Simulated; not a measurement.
# TiBMoC2: a trial structure relaxed

Where does this trial cell of TiBMoC2 go when cell and atoms are let free?

Computed with an electronic-structure code (DFT PBE, scalar-relativistic, plane waves, PAW, unless a step's input says otherwise).

**1. The starting structure**

It takes space group P4/mmm (No. 123, tetragonal). The conventional cell has a = 3.876 Å, b = 3.876 Å, c = 3.860 Å, α = 90.00°, β = 90.00°, γ = 90.00°. Around Ti (site symmetry 4/mmm) lie 2 Mo at 1.93 Å and 4 C at 1.94 Å. Around B (site symmetry 4/mmm) lie 8 C at 2.73 Å and 4 Mo at 2.74 Å. Around Mo (site symmetry 4/mmm) lie 2 Ti at 1.93 Å and 8 C at 2.73 Å and 4 B at 2.74 Å. C (site symmetry mmm) has 2 Ti at 1.94 Å as nearest neighbours.

As a file:

```
CELL_PARAMETERS angstrom
3.87606 0.00000 0.00000
0.00000 3.87606 0.00000
0.00000 0.00000 3.85952
ATOMIC_POSITIONS crystal
Ti 0.50000 0.50000 0.50000
B 0.00000 0.00000 0.00000
Mo 0.50000 0.50000 0.00000
C 0.00000 0.50000 0.50000
C 0.50000 0.00000 0.50000
```

Recipe of the guess: species swapped into a database cell of BaNbNO2 (P4/mmm, No. 123), with B on the Ba sites, Ti on the Nb sites, Mo on the N sites and C on the O sites. The dimensions are guesses.

**2. Probe: one point on a coarse mesh**

Input file input.yaml:

```yaml
crystal:
  lattice:
    - [3.87606433, 0.0, 0.0]
    - [0.0, 3.87606433, 0.0]
    - [0.0, 0.0, 3.85951875]
  atoms:
    - { symbol: Ti, position: [0.5, 0.5, 0.5] }
    - { symbol: B, position: [0.0, 0.0, 0.0] }
    - { symbol: Mo, position: [0.5, 0.5, 0.0] }
    - { symbol: C, position: [0.0, 0.5, 0.5] }
    - { symbol: C, position: [0.5, 0.0, 0.5] }
basis:
  ecutwfc: 420
kpoints:
  mp_grid: { grid: [4, 4, 4] }
hamiltonian:
  xc: pbe
scf:
  occupations: { method: gaussian, width: 0.1 }
  lower_state_search: "off"
output:
  forces: true
  stress: true
  eigenvalues: true
```

Command:

```bash
$ dft run input.yaml --threads 1 --pin off --max-ram 2560MiB --backend cpu --events-out ev --progress --plain --runs-dir out
```

Standard output (excerpt; [...] marks lines left out):

```text
Warning: RAYON_NUM_THREADS=1 ignored (pool sized by the plan → 1); use --threads N
[...]
Pseudopotentials: kind: paw
Pseudopotential: Ti, paw, valence charge 12, recommended cutoff 420 eV (normal), Ti.paw
Pseudopotential: B, paw, valence charge 3, recommended cutoff 420 eV (normal), B.paw
Pseudopotential: Mo, paw, valence charge 14, recommended cutoff 420 eV (normal), Mo.paw
Pseudopotential: C, paw, valence charge 4, recommended cutoff 420 eV (normal), C.paw
Functional definition: PBE
[...]
Crystal: 5 atoms, lattice volume = 57.985 Å³
Basis set: ecut = 420 eV, 1141 PW (Γ), exchange–correlation on 54×54×54 points (8 copies of the dense FFT grid, shifted against one another)
Bands: 24, of which v1, the nominal top of the filled ones, is band 19 counted from 1 (18 counted from 0)
Symmetry: 16 space group operations
Space group: P4/mmm (ITA 123), of the structure as read, at distance tolerance 3.9e-5 Å
k-points: 18 of 64
[...]
SCF iter   1: F=—  HF=-8097.626738 eV  |F-HF|=—  |Δ(HF+E_count)|=         —  Δρ=2.26e-2  dr2=2.67e-1  ethr=1.77e-3  ⟨swp⟩=5.0  Hψ=1723  notcnv=0
[...]
SCF iter   7: F=-8097.578081 eV  HF=-8097.578081 eV  |F-HF|=1.93e-8  |Δ(HF+E_count)|=   2.38e-7  Δρ=1.13e-5  dr2=9.89e-8  ethr=2.70e-10  ⟨swp⟩=5.8  Hψ=1809  notcnv=0
[...]
SCF converged after 7 iterations
Free energy (F): -8097.578081 eV
[...]
E sigma→0 (E₀):  -8097.572582 eV
Entropy (-TS):   -0.010997 eV (-2.199 meV/atom)
Fermi energy:    12.604597 eV
[...]
--- Forces (eV/Å), atoms counted from 1 ---
  atom   1  Ti    -0.00000000     0.00000000     0.00000000
  atom   2  B      0.00000000     0.00000000     0.00000000
  atom   3  Mo     0.00000000     0.00000000     0.00000000
  atom   4  C      0.00000000     0.00000000     0.00000000
  atom   5  C      0.00000000     0.00000000     0.00000000
[...]
--- Stress (GPa, compression-positive) ---
       14.580799       0.000000       0.000000
        0.000000      14.580799       0.000000
        0.000000       0.000000     112.137278
  P = ⅓ Tr σ = 47.0996 GPa (470.996 kbar)
--- Band table (eV; the first three rows and the last of 18) ---
  k-point 0: bands = ["-48.9087", "-42.5178", "-26.1311", "-22.7832", "-22.7832", "-18.9229", "-18.9229", "-16.4358", "0.2981", "3.0322", "8.0696", "8.3376", "8.3376", "9.0704", "9.6366", "10.0673", "10.0673", "11.6048", "12.2731", "12.7325", "14.0326", "14.0326", "15.6796", "15.8983"]
[...]
```

Run time: 1.7 s. Hardware: 1 thread of Arm Neoverse V2, shared host; peak memory 0.33 GiB.

The probe gives pressure 47.1 GPa, largest force 0.00 eV/Å, gap on this mesh none (metal). A cheap, loose relaxation comes first.

**3. Coarse relaxation**

input.yaml: that of step 2 with these lines changed.

```diff
@@ -24 +24,6 @@
   eigenvalues: true
+relax:
+  adjacent_minimum: "off"
+  f_tol: 0.04
+  max_steps: 70
+  cell: { stress_tol: 0.4 }
```

Command:

```bash
$ dft run input.yaml --threads 1 --pin off --max-ram 2560MiB --backend cpu --events-out ev --progress --plain --runs-dir out
```

Standard output:

```text
Warning: RAYON_NUM_THREADS=1 ignored (pool sized by the plan → 1); use --threads N
Engine: dft, aarch64-unknown-linux-gnu
[... 6 set-up lines as earlier in the session ...]
  parameter kappa = 0.804
  parameter beta = 0.06672455060314922
  exchange = pbe_x(kappa = kappa, mu = beta*pi^2/3)
  correlation = pbe_c(beta = beta)
Crystal: 5 atoms, lattice volume = 57.985 Å³
Basis set: ecut = 420 eV, 1141 PW (Γ), exchange–correlation on 54×54×54 points (8 copies of the dense FFT grid, shifted against one another)
Bands: 24, of which v1, the nominal top of the filled ones, is band 19 counted from 1 (18 counted from 0)
[... 2 set-up lines as earlier in the session ...]
k-points: 18 of 64
Non-local potential: Ti, projectors of the file, l = 0: 3, l = 1: 2, l = 2: 3, l = 3: 1
Non-local potential: B, projectors of the file, l = 0: 2, l = 1: 2, l = 2: 1
Non-local potential: Mo, projectors of the file, l = 0: 3, l = 1: 2, l = 2: 2, l = 3: 1
Non-local potential: C, projectors of the file, l = 0: 2, l = 1: 2, l = 2: 1
PAW form: soft (Blöchl's): semilocal exchange-correlation on the pseudo side does not see the compensation charge
PAW one-centre angular grid: Ti, 590 points (default); XC on 64 Gauss nodes
PAW one-centre angular grid: B, 110 points (default); XC on 64 Gauss nodes
PAW one-centre angular grid: Mo, 590 points (default); XC on 64 Gauss nodes
PAW one-centre angular grid: C, 110 points (default); XC on 64 Gauss nodes
Initial density: superposition of atomic densities (neutral atoms: chi_scale 0, normalization atom), corrected by the library's trained network
Initial wavefunctions: pseudopotential atomic-orbital guess
Functional: x = pbe(κ = 0.804, μ = 0.2195149727645171), c = pbe(β = 0.06672455060314922)
SCF iter   1: F=—  HF=-8097.626738 eV  |F-HF|=—  |Δ(HF+E_count)|=         —  Δρ=2.26e-2  dr2=2.67e-1  ethr=1.77e-3  ⟨swp⟩=5.0  Hψ=1723  notcnv=0
preconditioner: auto → Kerker (q_TF=auto, 2.531 Å⁻¹)  [metal: Δε(μ)=0.057 eV  Ē_g=6.068 eV  σ=0.100 eV  W_gap=0.31  n_scr=18 (ndim 8)  ℏωp=22.3 eV  f_vac=0.000  D(μ)=2.72/eV (n_scr^D=26)]
SCF iter   2: F=—  HF=-8097.592242 eV  |F-HF|=—  |Δ(HF+E_count)|=   3.45e-2  Δρ=1.27e-2  dr2=8.29e-2  ethr=7.23e-4  ⟨swp⟩=1.7  Hψ=599  notcnv=0  defer=9
SCF iter   3: F=—  HF=-8097.578377 eV  |F-HF|=—  |Δ(HF+E_count)|=   1.39e-2  Δρ=1.64e-3  dr2=1.63e-3  ethr=2.24e-4  ⟨swp⟩=2.0  Hψ=589  notcnv=0  defer=10
SCF iter   4: F=—  HF=-8097.578257 eV  |F-HF|=—  |Δ(HF+E_count)|=   1.21e-4  Δρ=5.40e-4  dr2=1.55e-4  ethr=4.41e-6  ⟨swp⟩=2.3  Hψ=666  notcnv=0  defer=10
SCF iter   5: F=—  HF=-8097.578280 eV  |F-HF|=—  |Δ(HF+E_count)|=   2.29e-5  Δρ=1.19e-4  dr2=9.59e-6  ethr=4.18e-7  ⟨swp⟩=2.1  Hψ=550  notcnv=0  defer=10
SCF iter   6: F=—  HF=-8097.578080 eV  |F-HF|=—  |Δ(HF+E_count)|=   1.99e-4  Δρ=3.71e-5  dr2=1.28e-6  ethr=2.59e-8  ⟨swp⟩=2.3  Hψ=649  notcnv=0  defer=11
SCF iter   7: F=-8097.578081 eV  HF=-8097.578081 eV  |F-HF|=1.94e-8  |Δ(HF+E_count)|=   2.38e-7  Δρ=1.13e-5  dr2=9.90e-8  ethr=2.70e-10  ⟨swp⟩=5.8  Hψ=1810  notcnv=0
SCF 1 converged in 7 iterations: F = -8097.578081 eV  dr2 = 9.90e-8
relax step   1: F+E_penalty+E_count = -8097.57808053 eV  Δ(F+E_penalty+E_count) = +0.000e0 eV  max|allowed force component| = 1.452e-29 eV/Å  Δτ_max = 0.0000 Å  P = +47.100 GPa  Ω = 57.985 Å³  (7 SCF iters, dr2 threshold 1.00e-7 eV, accepted)
Crystal: 5 atoms, lattice volume = 61.545 Å³
Basis set: ecut = 420 eV, 1229 PW (Γ), exchange–correlation on 54×54×54 points (8 copies of the dense FFT grid, shifted against one another)
Initial density: handed on by an earlier stage of this run
Initial wavefunctions: those handed on with the density
iter 1 solved again at ethr=1.65e-3 eV; its pass at ethr=3.10e-3 eV (dr2=6.10e-1 eV) is discarded
SCF iter   1: F=—  HF=-8099.325532 eV  |F-HF|=—  |Δ(HF+E_count)|=         —  Δρ=2.24e-2  dr2=6.22e-1  ethr=1.65e-3  ⟨swp⟩=1.0  Hψ=2529  notcnv=0
preconditioner: auto → Kerker (q_TF=auto, 2.506 Å⁻¹)  [metal: Δε(μ)=0.073 eV  Ē_g=5.782 eV  σ=0.100 eV  W_gap=0.39  n_scr=18 (ndim 8)  ℏωp=21.7 eV  f_vac=0.000  D(μ)=2.30/eV (n_scr^D=18)]
SCF iter   2: F=—  HF=-8099.228942 eV  |F-HF|=—  |Δ(HF+E_count)|=   9.66e-2  Δρ=8.91e-3  dr2=1.22e-1  ethr=1.65e-3  ⟨swp⟩=2.1  Hψ=611  notcnv=0
SCF iter   3: F=—  HF=-8099.202998 eV  |F-HF|=—  |Δ(HF+E_count)|=   2.59e-2  Δρ=2.43e-3  dr2=6.60e-3  ethr=3.30e-4  ⟨swp⟩=1.7  Hψ=639  notcnv=0  defer=1
SCF iter   4: F=—  HF=-8099.201689 eV  |F-HF|=—  |Δ(HF+E_count)|=   1.31e-3  Δρ=6.98e-4  dr2=2.58e-4  ethr=1.78e-5  ⟨swp⟩=2.1  Hψ=711  notcnv=0  defer=1
SCF iter   5: F=—  HF=-8099.201453 eV  |F-HF|=—  |Δ(HF+E_count)|=   2.35e-4  Δρ=1.30e-4  dr2=1.02e-5  ethr=6.97e-7  ⟨swp⟩=2.4  Hψ=612  notcnv=0  defer=2
SCF iter   6: F=—  HF=-8099.201456 eV  |F-HF|=—  |Δ(HF+E_count)|=   2.88e-6  Δρ=4.38e-5  dr2=1.28e-6  ethr=2.75e-8  ⟨swp⟩=2.1  Hψ=597  notcnv=0  defer=2
SCF iter   7: F=-8099.201456 eV  HF=-8099.201456 eV  |F-HF|=2.56e-8  |Δ(HF+E_count)|=   1.50e-8  Δρ=8.00e-6  dr2=5.04e-8  ethr=1.35e-9  ⟨swp⟩=6.7  Hψ=1814  notcnv=0
SCF 2 converged in 7 iterations: F = -8099.201456 eV  dr2 = 5.04e-8
relax step   2: F+E_penalty+E_count = -8099.20145625 eV  Δ(F+E_penalty+E_count) = -1.623e0 eV  max|allowed force component| = 1.515e-29 eV/Å  Δτ_max = 0.0000 Å  P = +26.993 GPa  Ω = 61.545 Å³  energy of the carried Pulay correction = -5.340e-3 eV  (7 SCF iters, dr2 threshold 5.00e-7 eV, accepted)
Crystal: 5 atoms, lattice volume = 64.602 Å³
Basis set: ecut = 420 eV, 1263 PW (Γ), exchange–correlation on 54×54×54 points (8 copies of the dense FFT grid, shifted against one another)
iter 1 solved again at ethr=1.04e-3 eV; its pass at ethr=3.10e-3 eV (dr2=3.85e-1 eV) is discarded
SCF iter   1: F=—  HF=-8100.299648 eV  |F-HF|=—  |Δ(HF+E_count)|=         —  Δρ=1.71e-2  dr2=3.93e-1  ethr=1.04e-3  ⟨swp⟩=1.0  Hψ=2537  notcnv=0
preconditioner: auto → Kerker (q_TF=auto, 2.486 Å⁻¹)  [metal: Δε(μ)=0.035 eV  Ē_g=5.574 eV  σ=0.100 eV  W_gap=0.20  n_scr=18 (ndim 8)  ℏωp=21.2 eV  f_vac=0.000  D(μ)=2.91/eV (n_scr^D=26)]
SCF iter   2: F=—  HF=-8100.242571 eV  |F-HF|=—  |Δ(HF+E_count)|=   5.71e-2  Δρ=6.47e-3  dr2=6.95e-2  ethr=1.04e-3  ⟨swp⟩=2.0  Hψ=649  notcnv=0  defer=1
SCF iter   3: F=—  HF=-8100.228488 eV  |F-HF|=—  |Δ(HF+E_count)|=   1.41e-2  Δρ=2.01e-3  dr2=5.85e-3  ethr=1.88e-4  ⟨swp⟩=2.2  Hψ=545  notcnv=0  defer=1
SCF iter   4: F=—  HF=-8100.227186 eV  |F-HF|=—  |Δ(HF+E_count)|=   1.30e-3  Δρ=5.73e-4  dr2=1.88e-4  ethr=1.58e-5  ⟨swp⟩=1.9  Hψ=637  notcnv=0  defer=2
SCF iter   5: F=—  HF=-8100.227018 eV  |F-HF|=—  |Δ(HF+E_count)|=   1.68e-4  Δρ=1.09e-4  dr2=8.09e-6  ethr=5.07e-7  ⟨swp⟩=2.5  Hψ=705  notcnv=0  defer=2
SCF iter   6: F=-8100.227020 eV  HF=-8100.227020 eV  |F-HF|=9.60e-9  |Δ(HF+E_count)|=   1.58e-6  Δρ=2.37e-5  dr2=2.76e-7  ethr=1.35e-9  ⟨swp⟩=5.2  Hψ=1978  notcnv=0
SCF 3 converged in 6 iterations: F = -8100.227020 eV  dr2 = 2.76e-7
relax step   3: F+E_penalty+E_count = -8100.22701962 eV  Δ(F+E_penalty+E_count) = -1.026e0 eV  max|allowed force component| = 1.487e-29 eV/Å  Δτ_max = 0.0000 Å  P = +14.843 GPa  Ω = 64.602 Å³  energy of the carried Pulay correction = -9.694e-3 eV  (6 SCF iters, dr2 threshold 5.00e-7 eV, accepted)
[... from here on, the SCF cycles and remarks between the steps are left out ...]
relax step   4: F+E_penalty+E_count = -8100.93018673 eV  Δ(F+E_penalty+E_count) = -7.032e-1 eV  max|allowed force component| = 1.515e-29 eV/Å  Δτ_max = 0.0000 Å  P = +11.314 GPa  Ω = 65.221 Å³  energy of the carried Pulay correction = -1.061e-2 eV  (7 SCF iters, dr2 threshold 5.00e-7 eV, accepted)
relax step   5: F+E_penalty+E_count = -8101.36264834 eV  Δ(F+E_penalty+E_count) = -4.325e-1 eV  max|allowed force component| = 9.399e-29 eV/Å  Δτ_max = 0.0000 Å  P = +6.226 GPa  Ω = 67.092 Å³  energy of the carried Pulay correction = -1.318e-2 eV  (6 SCF iters, dr2 threshold 5.00e-7 eV, accepted)
relax step   6: F+E_penalty+E_count = -8101.53734916 eV  Δ(F+E_penalty+E_count) = -1.747e-1 eV  max|allowed force component| = 3.433e-28 eV/Å  Δτ_max = 0.0000 Å  P = +0.949 GPa  Ω = 69.427 Å³  energy of the carried Pulay correction = -1.627e-2 eV  (6 SCF iters, dr2 threshold 5.00e-7 eV, accepted)
relax step   7: F+E_penalty+E_count = -8101.54284383 eV  Δ(F+E_penalty+E_count) = -5.495e-3 eV  max|allowed force component| = 5.049e-30 eV/Å  Δτ_max = 0.0000 Å  P = +0.191 GPa  Ω = 69.814 Å³  energy of the carried Pulay correction = -1.677e-2 eV  (6 SCF iters, dr2 threshold 5.00e-7 eV, accepted)
relax step   8: F+E_penalty+E_count = -8101.70455688 eV  Δ(F+E_penalty+E_count) = -1.617e-1 eV  max|allowed force component| = 5.049e-30 eV/Å  Δτ_max = 0.0000 Å  P = +2.598 GPa  Ω = 69.814 Å³  stress off target by 6.41e0 GPa  SCF on the basis re-selected at this cell (its energy is not comparable with the rows above)  (7 SCF iters)
relax step   9: F+E_penalty+E_count = -8101.73816045 eV  Δ(F+E_penalty+E_count) = -3.360e-2 eV  max|allowed force component| = 3.649e-28 eV/Å  Δτ_max = 0.0000 Å  P = +0.423 GPa  Ω = 71.368 Å³  energy of the carried Pulay correction = -1.634e-3 eV  (6 SCF iters, dr2 threshold 5.00e-7 eV, accepted)
relax step  10: F+E_penalty+E_count = -8101.74026042 eV  Δ(F+E_penalty+E_count) = -2.100e-3 eV  max|allowed force component| = 2.603e-29 eV/Å  Δτ_max = 0.0000 Å  P = -0.011 GPa  Ω = 71.790 Å³  energy of the carried Pulay correction = -2.111e-3 eV  (6 SCF iters, dr2 threshold 5.00e-7 eV, accepted)
iter 1 solved again at ethr=9.83e-8 eV; its pass at ethr=3.10e-3 eV (dr2=3.64e-5 eV) is discarded
SCF iter   1: F=—  HF=-8101.742462 eV  |F-HF|=—  |Δ(HF+E_count)|=         —  Δρ=1.62e-4  dr2=2.06e-6  ethr=9.83e-8  ⟨swp⟩=3.1  Hψ=2775  notcnv=0
preconditioner: auto → Kerker (q_TF=auto, 2.443 Å⁻¹)  [metal: Δε(μ)=0.052 eV  Ē_g=5.150 eV  σ=0.100 eV  W_gap=0.28  n_scr=18 (ndim 8)  ℏωp=20.1 eV  f_vac=0.000  D(μ)=2.90/eV (n_scr^D=28)]
SCF iter   2: F=—  HF=-8101.742481 eV  |F-HF|=—  |Δ(HF+E_count)|=   1.86e-5  Δρ=8.28e-5  dr2=4.04e-7  ethr=5.56e-9  ⟨swp⟩=2.0  Hψ=604  notcnv=0
SCF iter   3: F=—  HF=-8101.742503 eV  |F-HF|=—  |Δ(HF+E_count)|=   2.22e-5  Δρ=1.31e-5  dr2=1.63e-8  ethr=1.09e-9  ⟨swp⟩=2.0  Hψ=607  notcnv=0
iter 4 did not close the SCF: its close was put off for the readings that it lacked (scf_convergence_deferred on its scf_iter line)
SCF iter   4: F=-8101.742503 eV  HF=-8101.742503 eV  |F-HF|=1.55e-9  |Δ(HF+E_count)|=   4.08e-7  Δρ=1.91e-6  dr2=1.07e-9  ethr=4.40e-11  ⟨swp⟩=2.0  Hψ=610  notcnv=0
iter 5 did not close the SCF: its close was put off for the readings that it lacked (scf_convergence_deferred on its scf_iter line)
SCF iter   5: F=-8101.742503 eV  HF=-8101.742503 eV  |F-HF|=4.18e-11  |Δ(HF+E_count)|=   1.94e-9  Δρ=3.30e-7  dr2=1.41e-10  ethr=2.90e-12  ⟨swp⟩=2.0  Hψ=598  notcnv=0
SCF iter   6: F=-8101.742503 eV  HF=-8101.742503 eV  |F-HF|=1.82e-12  |Δ(HF+E_count)|=  2.73e-11  Δρ=8.92e-8  dr2=1.15e-11  ethr=1.00e-12  ⟨swp⟩=2.0  Hψ=1055  notcnv=0
SCF 11 converged in 6 iterations: F = -8101.742503 eV  dr2 = 1.15e-11
relax step  11: F+E_penalty+E_count = -8101.74250346 eV  Δ(F+E_penalty+E_count) = -2.243e-3 eV  max|allowed force component| = 2.658e-29 eV/Å  Δτ_max = 0.0000 Å  P = -0.017 GPa  Ω = 71.790 Å³  stress off target by 5.02e-2 GPa  SCF on the basis re-selected at this cell (its energy is not comparable with the rows above)  (6 SCF iters)
basis re-selected at this cell: Δ(F+E_penalty+E_count) = -2.243e-3 eV, ΔP = -0.006 GPa vs the last step (what re-selecting the basis moved, of the pressure what is left beyond the Pulay correction that the steps carried, after the strain that the cell walked since its last selection, with what the two solves' SCF thresholds leave and, on support functions, any second-order correction that the steps lacked; it is no measure of the basis error at this ecutwfc). This SCF's stress stands 5.02e-2 GPa from its target on what of the cell is left free (relax.cell.stress_tol is 4.00e-1 GPa) and its largest allowed force component is 2.66e-29 eV/Å (relax.f_tol is 4.00e-2 eV/Å): within both
SCF converged after 6 iterations
Free energy (F): -8101.742503 eV
Harris-Foulkes:  -8101.742503 eV  (|F-HF|=1.82e-12)
Internal energy: -8101.728030 eV  (E = F + TS)
E sigma→0 (E₀):  -8101.735267 eV
Entropy (-TS):   -0.014474 eV (-2.895 meV/atom)
Fermi energy:    9.216567 eV
--- Per-component energies (eV) ---
  E_band       = -369.690810
  E_kinetic    = 914.561718
  E_local      = -2730.993168  (includes V_loc(G=0)·N_el)
  E_nonlocal   = 223.556802
  E_hartree    = 1024.231857
  E_xc         = -399.452861
  E_vxc        = -495.123688  (∫ρ·V_xc dr)
  E_paw        = -4524.964875  (= ΣΔE_a)
  E_vpaw       = -330.156423  (= ΣTr[D̂ρ^β])
  E_aug_tail   = 0.000218  (compensation charges beyond the density's cutoff)
  E_ewald      = -2608.667720
  E_smearing   = -0.014474  (= −TS)
  E_closure    = -0.000000  (closes the sum)
  Σ components = -8101.742503   (vs F -8101.742503, Δ=0.00e0)
--- Forces (eV/Å), atoms counted from 1 ---
  atom   1  Ti     0.00000000    -0.00000000     0.00000000
  atom   2  B     -0.00000000    -0.00000000     0.00000000
  atom   3  Mo    -0.00000000     0.00000000     0.00000000
  atom   4  C      0.00000000    -0.00000000     0.00000000
  atom   5  C     -0.00000000    -0.00000000     0.00000000
  max |Σ_I F_I| component: 6.71e-30 eV/Å
--- Stress (GPa, compression-positive) ---
       -0.050236       0.000000       0.000000
        0.000000      -0.050236       0.000000
        0.000000       0.000000       0.049840
  P = ⅓ Tr σ = -0.0169 GPa (-0.169 kbar)
--- Band table (eV; the first three rows and the last of 18) ---
  k-point 0: bands = ["-51.8032", "-45.9966", "-26.0051", "-25.8549", "-25.8549", "-22.4957", "-22.4957", "-22.3185", "-1.9118", "0.5170", "3.2371", "6.2229", "7.0127", "8.0075", "8.0075", "8.1688", "8.1688", "8.2981", "9.4080", "9.9578", "11.1283", "11.1283", "11.5662", "11.8861"]
  k-point 1: bands = ["-51.8024", "-45.9992", "-25.9273", "-25.8537", "-25.8537", "-22.4979", "-22.4979", "-22.4265", "-1.8007", "0.5388", "2.6099", "6.9147", "7.7465", "7.7465", "7.8202", "7.9976", "8.8660", "8.8660", "9.4511", "10.5842", "10.9656", "10.9656", "11.4953", "11.7474"]
  k-point 2: bands = ["-51.8016", "-46.0019", "-25.8526", "-25.8526", "-25.8447", "-22.5389", "-22.5001", "-22.5001", "-1.6771", "0.5609", "2.1247", "7.4929", "7.5562", "7.6730", "7.6730", "9.4972", "9.6626", "10.0034", "10.0034", "10.0587", "10.0587", "11.0715", "11.1186", "11.4218"]
  k-point 17: bands = ["-51.7990", "-46.0015", "-25.8802", "-25.8802", "-25.8395", "-22.5279", "-22.5271", "-22.5271", "1.1115", "1.1115", "3.6700", "4.6247", "5.6629", "6.0324", "6.0324", "6.0465", "9.1403", "9.1426", "9.1426", "10.3089", "10.3130", "10.3130", "11.2221", "11.8163"]
--- Relaxed structure (9 steps of the walk, 9 accepted, 2 SCFs on fresh bases) ---
  F+E_penalty+E_count = -8101.74250346 eV   max|allowed force component| = 2.658e-29 eV/Å   (the final SCF, on the basis selected at the relaxed cell)
  cell:  # Å, volume = 71.7899 Å³
    - [3.79365041727748, 6.027119204537296e-34, 0.0]
    - [6.027119204537296e-34, 3.79365041727748, 0.0]
    - [0.0, 0.0, 4.988252991303078]
  atoms:
    - { symbol: Ti, position: [0.49999999999999994, 0.49999999999999994, 0.49999999999999994] }
    - { symbol: B, position: [-1.7468356777082629e-37, -3.3056439039965395e-37, 0.0] }
    - { symbol: Mo, position: [0.49999999999999994, 0.49999999999999994, 0.0] }
    - { symbol: C, position: [-2.2320678104048643e-37, 0.49999999999999994, 0.49999999999999994] }
    - { symbol: C, position: [0.49999999999999994, -1.106935802714424e-36, 0.49999999999999994] }
```

Wall time 23 s (1 thread of Arm Neoverse V2, shared host); peak memory 0.37 GiB.

Relaxation path:

```
step  energy from step 1 (eV/cell)  largest force component (eV/Å)  pressure (GPa)  volume (Å³)
   1                        0.0000                          0.0000           47.10        57.98
   2                       -1.6234                          0.0000           26.99        61.54
   3                       -2.6489                          0.0000           14.84        64.60
   4                       -3.3521                          0.0000           11.31        65.22
   5                       -3.7846                          0.0000            6.23        67.09
   6                       -3.9593                          0.0000            0.95        69.43
   7                       -3.9648                          0.0000            0.19        69.81
   8                       -4.1265                          0.0000            2.60        69.81
   9                       -4.1601                          0.0000            0.42        71.37
  10                       -4.1622                          0.0000           -0.01        71.79
  11                       -4.1644                          0.0000           -0.02        71.79
```

Step 1 is the start. Steps 8, 11 each repeat the geometry before them on a plane-wave basis chosen anew, so the energy can jump there without any move.

|  | before | after | change |
| --- | --- | --- | --- |
| a (Å) | 3.876 | 3.794 | -2.1 % |
| b (Å) | 3.876 | 3.794 | -2.1 % |
| c (Å) | 3.860 | 4.988 | +29.2 % |
| volume (Å³/atom) | 11.60 | 14.36 | +23.8 % |
| shortest distance (Å) | 1.930 | 1.897 | -1.7 % |
| space group (0.01 Å) | P4/mmm | P4/mmm | same |

Forces and stress were held to the start's 16 operations: a distortion of lower symmetry was not tested.

(Part 1 of 2 ends here.)
